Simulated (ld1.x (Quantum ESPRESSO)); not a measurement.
# A TM potential for promethium, from input to tests

Do these settings give a usable potential? It is generated, then checked for transferability, scattering, ghosts and hardness.

Program: ld1.x (Quantum ESPRESSO) 7.5. Reference atom: PBEsol, scalar-relativistic, spherical and spin-unpolarised. All values are calculated.

## (1) Settings

Typed settings, in words:

```
element                 : promethium (Pm, Z = 61)
type                    : norm-conserving Troullier–Martins (Kleinman–Bylander form)
frozen core             : [Xe]
valence charge          : 7
reference configuration : 4f5 5d0 6s2 6p0
partial waves           : 6s (bound): rc 3.10 bohr; 6p (bound, empty): rc 4.20 bohr; 5d (bound, empty): rc 2.80 bohr; 4f (bound): rc 1.55 bohr
local potential         : all-electron potential smoothed inside 1.70 bohr (lloc = -1)
core correction         : not asked for
```

An earlier all-electron run gives the scale for the radii.

All-electron outer shells of the reference configuration (PBEsol, scalar-relativistic, ld1.x):

```tsv
shell	level (eV)	outermost node (bohr)	outermost maximum (bohr)
5s	-41.90	0.70	1.29
5p	-22.68	0.75	1.46
6s	-3.56	1.73	3.72
4f	-2.19	–	0.64
5d	-1.82	0.86	2.20
6p	-1.20	2.09	4.96
```

## (2) Generation

Pm.in reads:

```
 &input
   title='Pm', zed=61., rel=1, dft='PBESOL', iswitch=3,
   config='[Xe] 4f5 5d0 6s2 6p0',
   nld=4, rlderiv=4.55, eminld=-2.0, emaxld=5.0, deld=0.02
 /
 &inputp
   pseudotype=2, tm=.true., lloc=-1, rcloc=1.70,
   nlcc=.false.,
   file_pseudopw='Pm.UPF', file_wfcaegen='ae.wfc', file_wfcncgen='nc.wfc', file_beta='beta', file_chi='chi'
 /
4
6S  1  0   2.00   0.00  3.10  3.10  0.0
6P  2  1   0.00   0.00  4.20  4.20  0.0
5D  3  2   0.00   0.00  2.80  2.80  0.0
4F  4  3   5.00   0.00  1.55  1.55  0.0
 &test
   configts(1)='4f5 5d0 6s2 6p0'
 /
```

Launch:

```bash
$ ld1.x < Pm.in > Pm.out
```

What the program wrote to Pm.out (without the banner and most projector matrices):

```text
     Program LD1 v.7.5
     --------------------------- All-electron run ----------------------------

     Pm
     scalar relativistic calculation

     atomic number is 61.00
     dft =PBESOL   lsd =0 sic =0 latt =0  beta=0.20 tr2=1.0E-14
     Exchange-correlation= PBESOL
                           (   1   4  10   8   0   0   0)
     mesh =1259 r(mesh) = 100.89962 a.u. xmin = -7.00 dx = 0.01250
     1 Ry =  13.60569312 eV, c = 137.03599908

     n l     nl                  e(Ry)          e(Ha)          e(eV)
     1 0     1S 1( 2.00)     -3307.7980     -1653.8990    -45004.8849
     2 0     2S 1( 2.00)      -537.8279      -268.9140     -7317.5214
     2 1     2P 1( 6.00)      -480.3455      -240.1727     -6535.4329
     3 0     3S 1( 2.00)      -117.2656       -58.6328     -1595.4799
     3 1     3P 1( 6.00)       -99.2193       -49.6096     -1349.9467
     4 0     4S 1( 2.00)       -23.2987       -11.6493      -316.9948
     4 1     4P 1( 6.00)       -17.3763        -8.6882      -236.4169
     3 2     3D 1(10.00)       -74.4760       -37.2380     -1013.2979
     5 0     5S 1( 2.00)        -3.0796        -1.5398       -41.8998
     5 1     5P 1( 6.00)        -1.6672        -0.8336       -22.6827
     4 2     4D 1(10.00)        -9.0146        -4.5073      -122.6504
     4 3     4F 1( 5.00)        -0.1609        -0.0804        -2.1889
     5 2     5D 1( 0.00)        -0.1337        -0.0668        -1.8190
     6 0     6S 1( 2.00)        -0.2617        -0.1308        -3.5602
     6 1     6P 1( 0.00)        -0.0885        -0.0442        -1.2039

     final scf error:  3.7E-15 reached in  30 iterations

     Etot =  -20033.942865 Ry,  -10016.971433 Ha, -272575.678671 eV

     Ekin =   21368.025949 Ry,   10684.012974 Ha,  290726.803703 eV
     Encl =  -48721.619738 Ry,  -24360.809869 Ha, -662891.406605 eV
     Eh   =    7769.673259 Ry,    3884.836630 Ha,  105711.790028 eV
     Exc  =    -450.022336 Ry,    -225.011168 Ha,   -6122.865797 eV

     normalization and overlap integrals

     s(1S/1S) =  1.000000  <r> =   0.0232  <r2> =    0.0007  r(max) =   0.0148
     s(2S/2S) =  1.000000  <r> =   0.0990  <r2> =    0.0116  r(max) =   0.0843
     s(2P/2P) =  1.000000  <r> =   0.0871  <r2> =    0.0093  r(max) =   0.0673
     s(3S/3S) =  1.000000  <r> =   0.2606  <r2> =    0.0776  r(max) =   0.2379
     s(3P/3P) =  1.000000  <r> =   0.2589  <r2> =    0.0777  r(max) =   0.2350
     s(4S/4S) =  1.000000  <r> =   0.5930  <r2> =    0.3969  r(max) =   0.5497
     s(4P/4P) =  1.000000  <r> =   0.6280  <r2> =    0.4485  r(max) =   0.5779
     s(3D/3D) =  1.000000  <r> =   0.2363  <r2> =    0.0657  r(max) =   0.1924
     s(5S/5S) =  1.000000  <r> =   1.4399  <r2> =    2.3337  r(max) =   1.2861
     s(5P/5P) =  1.000000  <r> =   1.6938  <r2> =    3.2656  r(max) =   1.4574
     s(4D/4D) =  1.000000  <r> =   0.6885  <r2> =    0.5502  r(max) =   0.6000
     s(4F/4F) =  1.000000  <r> =   1.0681  <r2> =    1.6274  r(max) =   0.6387
     s(5D/5D) =  1.000000  <r> =   3.3122  <r2> =   13.7275  r(max) =   2.2015
     s(6S/6S) =  1.000000  <r> =   4.3556  <r2> =   21.5269  r(max) =   3.7215
     s(6P/6P) =  1.000000  <r> =   6.0311  <r2> =   41.8377  r(max) =   4.9611

     ------------------------ End of All-electron run ------------------------

     --------------------- Generating NC pseudopotential ---------------------

      Generating local potential from pseudized AE potential:
      Matching radius rcloc =   1.7000

      Local pseudo, rcloc= 1.715 Estimated cut-off energy=     8.47 Ry

      Wfc   6S  rcut= 3.124  Using Troullier-Martins method

      Wfc   6P  rcut= 4.217  Using Troullier-Martins method

      Wfc   5D  rcut= 2.827  Using Troullier-Martins method

      Wfc   4F  rcut= 1.551  Using Troullier-Martins method

     ------------------- End of pseudopotential generation -------------------

     [... the all-electron block is printed once more ...]


     Computing logarithmic derivative in   4.57403
     Message from routine run_pseudo:
     Warning: convergence not achieved
     Computing logarithmic derivative in   4.57403
     Computing the partial wave expansion
     R is outside the sphere for l=    0 j= 0.00
     R is outside the sphere for l=    1 j= 0.00
     R is outside the sphere for l=    2 j= 0.00
     R is outside the sphere for l=    3 j= 0.00

     ---------------------- Testing the pseudopotential ----------------------

     Pm
     scalar relativistic calculation

     atomic number is 61.00   valence charge is  7.00
     dft =PBESOL   lsd =0 sic =0 latt =0  beta=0.20 tr2=1.0E-14
     mesh =1259 r(mesh) = 100.89962 xmin = -7.00 dx = 0.01250

     n l     nl             e AE (Ry)        e PS (Ry)    De AE-PS (Ry)
     4 3     4F   1( 5.00)       -0.16088       -0.16088       -0.00000
     3 2     5D   1( 0.00)       -0.13369       -0.13369       -0.00000
     1 0     6S   1( 2.00)       -0.26167       -0.26167        0.00000
     2 1     6P   1( 0.00)       -0.08849       -0.08849       -0.00000

     eps = 4.4E-11  iter =201

     Etot =  -20033.942865 Ry,  -10016.971433 Ha, -272575.678671 eV
     Etotps =   -26.545901 Ry,     -13.272951 Ha,    -361.175387 eV

     Ekin =     103.709086 Ry,      51.854543 Ha,    1411.034002 eV
     Encl =     -96.633503 Ry,     -48.316751 Ha,   -1314.765785 eV
     Ehrt =      27.113101 Ry,      13.556550 Ha,     368.892529 eV
     Ecxc =      -6.369694 Ry,      -3.184847 Ha,     -86.664106 eV
     Epseu=     -54.364891 Ry,     -27.182446 Ha,    -739.672027 eV

     ---------------------- End of pseudopotential test ----------------------
```

It took 2.6 s on 1 thread of Neoverse-V2, shared host. This counts the later configuration tests of the new file too.

Partial waves on a coarse radial grid (AE all-electron, PS pseudo):

```csv
r (bohr),6s AE,6s PS
0.210,-0.0999,0.0152
0.420,0.1417,0.0310
0.630,0.0544,0.0480
0.840,-0.1428,0.0668
1.050,-0.2416,0.0882
1.260,-0.2293,0.1132
1.470,-0.1464,0.1428
1.680,-0.0317,0.1783
1.890,0.0887,0.2207
2.100,0.2001,0.2702
2.310,0.2957,0.3252
2.520,0.3735,0.3822
2.730,0.4339,0.4352
2.940,0.4787,0.4788
3.150,0.5100,0.5100
3.360,0.5299,0.5299
3.570,0.5399,0.5399
3.780,0.5417,0.5417
3.990,0.5366,0.5366
4.200,0.5260,0.5260
4.410,0.5108,0.5108
4.620,0.4922,0.4922
4.830,0.4710,0.4710
5.040,0.4478,0.4478
5.250,0.4234,0.4234
5.460,0.3984,0.3984
```

## (3) Configuration tests

Pm.test.in reads:

```
 &input
   title='Pm', zed=61., rel=1, dft='PBESOL', iswitch=2,
   config='[Xe] 4f5 5d0 6s2 6p0'
 /
 &test
   file_pseudo='Pm.UPF', nconf=8,
   configts(1)='4f5 5d0 6s2 6p0',
   configts(2)='4f5 5d0 6s1 6p0',
   configts(3)='4f5 5d0 6s0 6p0',
   configts(4)='4f4 5d0 6s0 6p0',
   configts(5)='4f5 5d0 6s0 6p1',
   configts(6)='4f4 5d0 6s2 6p0',
   configts(7)='4f5 5d0 6s1.5 6p0',
   configts(8)='4f5 5d0 6s0 6p2'
 /
```

Launch:

```bash
$ ld1.x < Pm.test.in > Pm.test.out
```

Pm.test.out, the pseudopotential blocks, each with the warnings that came before it:

```text
     Warning: convergence not achieved
     ---------------------- Testing the pseudopotential ----------------------

     Pm
     scalar relativistic calculation

     atomic number is 61.00   valence charge is  7.00
     dft =PBESOL   lsd =0 sic =0 latt =0  beta=0.20 tr2=1.0E-14
     mesh =1259 r(mesh) = 100.89962 xmin = -7.00 dx = 0.01250

     n l     nl             e AE (Ry)        e PS (Ry)    De AE-PS (Ry)
     4 3     4F   1( 5.00)       -0.16088       -0.16088       -0.00000
     3 2     5D   1( 0.00)       -0.13369       -0.13369       -0.00000
     1 0     6S   1( 2.00)       -0.26167       -0.26167        0.00000
     2 1     6P   1( 0.00)       -0.08849       -0.08849       -0.00000

     eps = 3.4E-11  iter =201

     Etot =  -20033.942866 Ry,  -10016.971433 Ha, -272575.678672 eV
     Etotps =   -26.545901 Ry,     -13.272951 Ha,    -361.175387 eV

     Ekin =     103.709086 Ry,      51.854543 Ha,    1411.034002 eV
     Encl =     -96.633503 Ry,     -48.316751 Ha,   -1314.765785 eV
     Ehrt =      27.113101 Ry,      13.556550 Ha,     368.892529 eV
     Ecxc =      -6.369694 Ry,      -3.184847 Ha,     -86.664106 eV
     Epseu=     -54.364891 Ry,     -27.182446 Ha,    -739.672027 eV

     ---------------------- End of pseudopotential test ----------------------

     Warning: convergence not achieved
     Warning: n=2, l=1 expected 0 nodes, found 1
     ---------------------- Testing the pseudopotential ----------------------

     Pm
     [...]
     n l     nl             e AE (Ry)        e PS (Ry)    De AE-PS (Ry)
     4 3     4F   1( 5.00)       -0.60282       -0.59764       -0.00518  !
     3 2     5D   1( 0.00)       -0.53494       -0.52930       -0.00564  !
     1 0     6S   1( 1.00)       -0.61061       -0.60955       -0.00106
     2 1     6P   1( 0.00)       -0.38535       -0.43084        0.04549  !

     eps = 1.0E-09  iter =201

     Etot =  -20033.509903 Ry,  -10016.754951 Ha, -272569.787911 eV
     Etotps =   -26.112905 Ry,     -13.056453 Ha,    -355.284175 eV
     dEtot_ae =       0.432963 Ry
     dEtot_ps =       0.432996 Ry,   Delta E=      -0.000033 Ry

     [...]
     ---------------------- End of pseudopotential test ----------------------

     Warning: n=1, l=0 expected 0 nodes, found 1
     ---------------------- Testing the pseudopotential ----------------------

     Pm
     [...]
     n l     nl             e AE (Ry)        e PS (Ry)    De AE-PS (Ry)
     4 3     4F   1( 5.00)       -1.11842       -1.10684       -0.01157  !
     3 2     5D   1( 0.00)       -0.99548       -0.96297       -0.03252  !
     1 0     6S   1( 0.00)       -0.98657       -0.98657        0.00000
     2 1     6P   1( 0.00)       -0.70339       -0.70339        0.00000

     eps = 1.5E-15  iter =  7

     Etot =  -20032.713119 Ry,  -10016.356560 Ha, -272558.947124 eV
     Etotps =   -25.330209 Ry,     -12.665105 Ha,    -344.635051 eV
     dEtot_ae =       1.229746 Ry
     dEtot_ps =       1.215692 Ry,   Delta E=       0.014054 Ry

     [...]
     ---------------------- End of pseudopotential test ----------------------

     ---------------------- Testing the pseudopotential ----------------------

     Pm
     [...]
     n l     nl             e AE (Ry)        e PS (Ry)    De AE-PS (Ry)
     4 3     4F   1( 4.00)       -2.33017       -2.49722        0.16705  !
     3 2     5D   1( 0.00)       -1.78275       -1.78461        0.00186
     1 0     6S   1( 0.00)       -1.57768       -1.57768        0.00000
     2 1     6P   1( 0.00)       -1.21223       -1.21223        0.00000

     eps = 1.2E-16  iter =  9

     Etot =  -20031.005277 Ry,  -10015.502639 Ha, -272535.710750 eV
     Etotps =   -23.554776 Ry,     -11.777388 Ha,    -320.479057 eV
     dEtot_ae =       2.937588 Ry
     dEtot_ps =       2.991125 Ry,   Delta E=      -0.053537 Ry

     [...]
     ---------------------- End of pseudopotential test ----------------------

     BEWARE! Errors in PS-KS equations
     Warning: n=4, l=3 expected 0 nodes, found 1
     ---------------------- Testing the pseudopotential ----------------------

     Pm
     [...]
     n l     nl             e AE (Ry)        e PS (Ry)    De AE-PS (Ry)
     4 3     4F   1( 5.00)       -0.68911       -1.10684        0.41773  !
     3 2     5D   1( 0.00)       -0.59995       -0.77994        0.17999  !
     1 0     6S   1( 0.00)       -0.65690       -0.65690        0.00000
     2 1     6P   1( 1.00)       -0.43357       -0.50219        0.06861  !

     eps = 6.9E-15  iter = 30

     Etot =  -20033.285765 Ry,  -10016.642882 Ha, -272566.738362 eV
     Etotps =   -25.832395 Ry,     -12.916198 Ha,    -351.467639 eV
     dEtot_ae =       0.657101 Ry
     dEtot_ps =       0.713506 Ry,   Delta E=      -0.056406 Ry

     [...]
     ---------------------- End of pseudopotential test ----------------------

     BEWARE! Errors in PS-KS equations
     Warning: n=3, l=2 expected 0 nodes, found 2
     ---------------------- Testing the pseudopotential ----------------------

     Pm
     [...]
     n l     nl             e AE (Ry)        e PS (Ry)    De AE-PS (Ry)
     4 3     4F   1( 4.00)       -1.17475       -1.60605        0.43130  !
     3 2     5D   1( 0.00)       -0.74022       -0.74022        0.00000
     1 0     6S   1( 2.00)       -0.72467       -0.72467        0.00000
     2 1     6P   1( 0.00)       -0.46064       -0.46064        0.00000

     eps = 3.6E-24  iter =  6

     Etot =  -20033.298064 Ry,  -10016.649032 Ha, -272566.905707 eV
     Etotps =    -7.873526 Ry,      -3.936763 Ha,    -107.124784 eV
     dEtot_ae =       0.644801 Ry
     dEtot_ps =      18.672375 Ry,   Delta E=     -18.027574 Ry

     [...]
     ---------------------- End of pseudopotential test ----------------------

     Warning: convergence not achieved
     ---------------------- Testing the pseudopotential ----------------------

     Pm
     [...]
     n l     nl             e AE (Ry)        e PS (Ry)    De AE-PS (Ry)
     4 3     4F   1( 5.00)       -0.37154       -0.36910       -0.00244
     3 2     5D   1( 0.00)       -0.32569       -0.32375       -0.00195
     1 0     6S   1( 1.50)       -0.43165       -0.43166        0.00001
     2 1     6P   1( 0.00)       -0.23193       -0.23261        0.00068

     eps = 7.4E-11  iter =201

     Etot =  -20033.770086 Ry,  -10016.885043 Ha, -272573.327891 eV
     Etotps =   -26.373031 Ry,     -13.186515 Ha,    -358.823365 eV
     dEtot_ae =       0.172779 Ry
     dEtot_ps =       0.172870 Ry,   Delta E=      -0.000091 Ry

     [...]
     ---------------------- End of pseudopotential test ----------------------

     BEWARE! Errors in PS-KS equations
     ---------------------- Testing the pseudopotential ----------------------

     Pm
     [...]
     n l     nl             e AE (Ry)        e PS (Ry)    De AE-PS (Ry)
     4 3     4F   1( 5.00)       -0.33564       -1.10684        0.77120  !
     3 2     5D   1( 0.00)       -0.26439       -0.26439        0.00000
     1 0     6S   1( 0.00)       -0.35248       -0.35248        0.00000
     2 1     6P   1( 2.00)       -0.16416       -0.16416        0.00000

     eps = 5.9E-15  iter = 21

     Etot =  -20033.581779 Ry,  -10016.790890 Ha, -272570.765842 eV
     Etotps =   -25.658527 Ry,     -12.829263 Ha,    -349.102039 eV
     dEtot_ae =       0.361086 Ry
     dEtot_ps =       0.887375 Ry,   Delta E=      -0.526288 Ry

     [...]
     ---------------------- End of pseudopotential test ----------------------
```

3 tests gave no usable energy difference (4f5 5d0 6s0 6p1; 4f4 5d0 6s2 6p0; 4f5 5d0 6s0 6p2).

Energies count from the reference configuration 4f5 5d0 6s2 6p0; the error is all-electron less pseudo. A star marks tests that logged a warning.

| valence configuration | charge | ΔE all-electron (eV) | error AE − PS (meV) |
| --- | --- | --- | --- |
| 4f5 5d0 6s1 6p0 * | +1 | 5.891 | -0.4 |
| 4f5 5d0 6s0 6p0 * | +2 | 16.732 | +191 |
| 4f4 5d0 6s0 6p0 | +3 | 39.968 | -728 |
| 4f5 5d0 6s1.5 6p0 * | +0.5 | 2.351 | -1.2 |

## (4) Does it scatter like the atom?

Taken from the files of the generation run. The phase is arctan(r·u′/u) with u = r·R, unwrapped, with energies in Ry. A pole is an energy at which the radial function vanishes at the test radius. The pseudo phase is shifted by a multiple of π to meet the all-electron one at the reference energy. Levels narrower than the energy grid can be missing from the poles. The last column is the largest difference on the grid between −1 and +1 Ry.

| channel | radius (bohr) | reference (Ry) | poles AE | poles PS | window around the reference with phases within 0.05 rad (Ry) | largest difference near zero (rad) |
| --- | --- | --- | --- | --- | --- | --- |
| s | 4.57 | -0.26 | 0.25, 3.03 | 0.20, 0.78, 3.53 | below 0.3 | 2.966 |
| p | 4.57 | -0.09 | -1.67, 0.81, 3.79 | 0.67, 2.14 | -1.6 to 0.7 | 0.084 |
| d | 4.57 | -0.13 | 0.02, 1.93 | 0.02, 1.90, 4.87 | below 2.9 | 0.026 |
| f | 4.57 | -0.16 | -0.15, 1.44, 3.74 | -0.15, 1.45, 3.88 | below 2.1 | 0.018 |

Phases (rad) along the scan:

```csv
E (Ry),s AE,s PS,f AE,f PS
-2.00,1.396,1.396,1.425,1.425
-1.52,1.360,1.359,1.407,1.407
-1.04,1.284,1.283,1.380,1.380
-0.56,0.967,0.962,1.333,1.333
-0.08,-1.310,-1.315,-1.863,-1.863
0.40,-1.628,-1.712,-2.274,-2.271
0.88,-1.800,-4.766,-4.309,-4.299
1.36,-2.532,-4.969,-4.686,-4.680
1.84,-4.393,-6.151,-4.848,-4.835
2.32,-4.609,-7.597,-5.419,-5.251
2.80,-4.687,-7.762,-7.593,-7.522
3.28,-4.738,-7.829,-7.784,-7.762
3.76,-4.790,-7.876,-7.857,-7.840
4.24,-4.874,-7.924,-7.919,-7.895
4.72,-5.194,-8.003,-8.020,-7.964
```

## (5) Cutoff and ghost test in a Bessel basis

A separate test, outside the generator: the pseudo-atom's Hamiltonian at the reference potential is diagonalised in spherical Bessel functions j_l(qr) that vanish at 20 bohr, with q² up to the cutoff.

All-electron valence levels (Ry): 6s -0.2617, 6p -0.0885, 5d -0.1337, 4f -0.1609. The lowest levels of each channel (Ry) by cutoff; the last column sums, over occupied levels, occupation times the distance from the level at 400 Ry. A positive value at high cutoff is not a bound level.

```csv
cutoff (Ry),s #1,s #2,p #1,p #2,d #1,f #1,Σ f·Δε (mRy)
8,-5.8301,-0.2614,-1.5426,-0.0884,-0.1126,0.0922,1266.1
15,-7.1766,-0.2616,-2.9312,-0.0884,-0.1330,0.0922,1265.6
25,-7.6133,-0.2616,-3.3879,-0.0884,-0.1337,0.0922,1265.4
40,-7.6905,-0.2617,-3.4724,-0.0884,-0.1337,0.0922,1265.4
55,-7.6934,-0.2617,-3.4780,-0.0884,-0.1337,0.0922,1265.2
70,-7.6936,-0.2617,-3.4783,-0.0884,-0.1337,0.0921,1265.0
100,-7.6936,-0.2617,-3.4783,-0.0884,-0.1337,-0.0076,766.4
140,-7.6936,-0.2617,-3.4783,-0.0884,-0.1337,-0.1541,33.8
160,-7.6936,-0.2617,-3.4783,-0.0884,-0.1337,-0.1601,3.6
200,-7.6936,-0.2617,-3.4783,-0.0884,-0.1337,-0.1606,1.5
230,-7.6936,-0.2617,-3.4783,-0.0884,-0.1337,-0.1607,0.8
300,-7.6936,-0.2617,-3.4783,-0.0884,-0.1337,-0.1609,0.0
400,-7.6936,-0.2617,-3.4783,-0.0884,-0.1337,-0.1609,0.0
```

The sum stays within 10 mRy from 160 Ry and within 1 mRy from 230 Ry. The sum leaves out empty levels, which can need more. Ghost test: ghost states, bound below the all-electron valence or empty levels of the same l: s at -104.7 eV, p at -47.3 eV.

## (6) Summary of results

```
                                                quantity                                             value
               cutoffs for 10 and 1 mRy, occupied levels                                 160 Ry and 230 Ry
                                            bound ghosts                   s at -104.68 eV, p at -47.32 eV
                            largest test error (AE − PS)  -728 meV, for 4f4 5d0 6s0 6p0 (3 tests unsolved)
largest phase difference near zero energy, channels read                                         2.966 rad
```

What this shows: A bound ghost (s, p) makes it unfit for use: electrons can fall into a state that the atom doesn't have. The worst unpolarised test, 4f4 5d0 6s0 6p0, is off by 728 meV on 40.0 eV; by total energies transferability rates as poor. Of the tests 3 gave no usable energy difference, which is a warning in itself. It counts as very hard, with 160 Ry needed at the looser tolerance. The slowest occupied level is 4f: taken alone it needs 160 Ry to come within 1 mRy, against 8 Ry for 6s. Near zero energy the largest phase difference among the channels read is 2.97 rad, in the s channel. A step near π is an extra or missing state, not a misfit of shape. The pseudo curves have a pole with no partner nearby in the atom's: s at 0.78 Ry. At positive energy that is a spurious or a displaced resonance. All of this concerns the isolated atom, not yet a solid.
